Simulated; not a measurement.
# CH₆GeN₂O: two torsions

How does the energy of CH₆GeN₂O, SMILES N=[C](O)[GeH2][NH2] change over two coordinates at once? A grid of runs gives the map.

Program: an electronic-structure code. Level of theory: RHF/def2-SVP. These are calculated values, not measurements.

**1. The system as given**

SMILES `N=[C](O)[GeH2][NH2]`, 11 atoms, charge 0, spin multiplicity 1.

Atoms are counted from 1 here; the program's logs count them from 0.

Bond lengths: N1–C2 1.280 Å, N1–H6 1.030 Å, C2–O3 1.357 Å, C2–Ge4 2.002 Å, O3–H7 0.987 Å, Ge4–N5 1.855 Å, Ge4–H8 1.550 Å, Ge4–H9 1.552 Å, N5–H10 1.027 Å, N5–H11 1.028 Å. Angles: C2–N1–H6 111.4°, N1–C2–O3 119.7°, N1–C2–Ge4 129.1°, O3–C2–Ge4 111.1°, C2–O3–H7 105.3°, C2–Ge4–N5 115.6°, C2–Ge4–H8 109.1°, C2–Ge4–H9 106.0°, N5–Ge4–H8 106.7°, N5–Ge4–H9 107.5°, H8–Ge4–H9 112.0°, Ge4–N5–H10 112.3°, Ge4–N5–H11 111.9°, H10–N5–H11 107.0°.

Coordinates:

```tsv
atom	x (Å)	y (Å)	z (Å)
N1	0.3582	0.8120	2.0675
C2	0.0003	0.7728	0.8395
O3	-0.0143	1.9148	0.1060
Ge4	-0.5717	-0.7992	-0.2605
N5	0.3953	-1.0825	-1.8181
H6	0.3273	-0.1233	2.4988
H7	0.2787	2.6251	0.7255
H8	-2.0510	-0.6123	-0.6824
H9	-0.3771	-2.0464	0.6420
H10	1.3952	-1.2328	-1.6351
H11	0.3244	-0.2852	-2.4628
```

This geometry comes from a loose relaxation at PBE in a small basis, which is not shown.

**3. The grid**

First coordinate, dihedral C2–Ge4–N5–H10: 18 values from −180 to 160 °, periodic. Second coordinate, dihedral Ge4–C2–O3–H7: 18 values from −180 to 160 °, periodic.

Nothing else is relaxed (all other coordinates rigid). Energies count from the relaxed molecule at the same level. Points are written as (first, second).

(The set-up runs are not shown.)

**4. Point (60°, −180°)**

Contents of input.yaml:

```yaml
crystal:
  periodic: [false, false, false]
  atoms:
    - { symbol: "N", position_ang: [0.340875, 0.792664, 2.046676] }
    - { symbol: C, position_ang: [0.00195, 0.764536, 0.843379] }
    - { symbol: O, position_ang: [-0.008196, 1.89694, 0.131068] }
    - { symbol: Ge, position_ang: [-0.564316, -0.800135, -0.251905] }
    - { symbol: "N", position_ang: [0.417466, -1.015694, -1.768595] }
    - { symbol: H, position_ang: [0.313149, -0.11501, 2.477026] }
    - { symbol: H, position_ang: [0.26834, 2.610732, 0.695985] }
    - { symbol: H, position_ang: [-2.025073, -0.589815, -0.651117] }
    - { symbol: H, position_ang: [-0.378299, -2.035009, 0.635958] }
    - { symbol: H, position_ang: [1.404436, -1.160717, -1.66459] }
    - { symbol: H, position_ang: [0.248844, -0.366349, -2.514481] }
basis:
  gaussian: { orbitals: def2-SVP }
hamiltonian:
  xc: hf
output:
  forces: true
```

Run with:

```sh
$ dft run input.yaml --threads 1 --pin off --max-ram 2560MiB --backend cpu --events-out ev --progress --plain --runs-dir out
```

The session goes on with these runs: all other points of the grid.

Q: Predict the outcome of this session. Wanted: lowest point; highest computed point; largest force on an atom; dipole moment.

**Answer**, as computed:

| quantity | value |
| --- | --- |
| lowest point | (60°, −180°), 0.0015 eV |
| highest computed point | (140°, −80°), 0.68 eV above the lowest |
| largest force on an atom (eV/Å) | 0.03 at (60°, −180°) to 1.45 at (80°, 80°); 0.03 at the lowest point |
| dipole moment (D) | 0.74 at (60°, 160°) to 5.32 at (−120°, 0°); 0.95 at the lowest point |
| time for the whole task | 22 min on 1 thread, shared host |

The lowest computed point is at (60°, −180°), 0.0015 eV from the relaxed molecule at the same level. Higher local minima lie near (−140°, −20°) (0.44 eV above the lowest at that grid point); (40°, −20°) (0.48 eV above the lowest at that grid point). The highest computed point, (140°, −80°), lies 0.68 eV above the lowest. On the interpolated surface the easiest way out of the lowest well to its copy in the next cell or period passes a barrier of about 0.12 eV. Round the minimum the two coordinates are nearly uncoupled.

Hardware used for the timed run behind this: one thread of Arm Neoverse V1. The machine was shared with other jobs. The program was a development build.
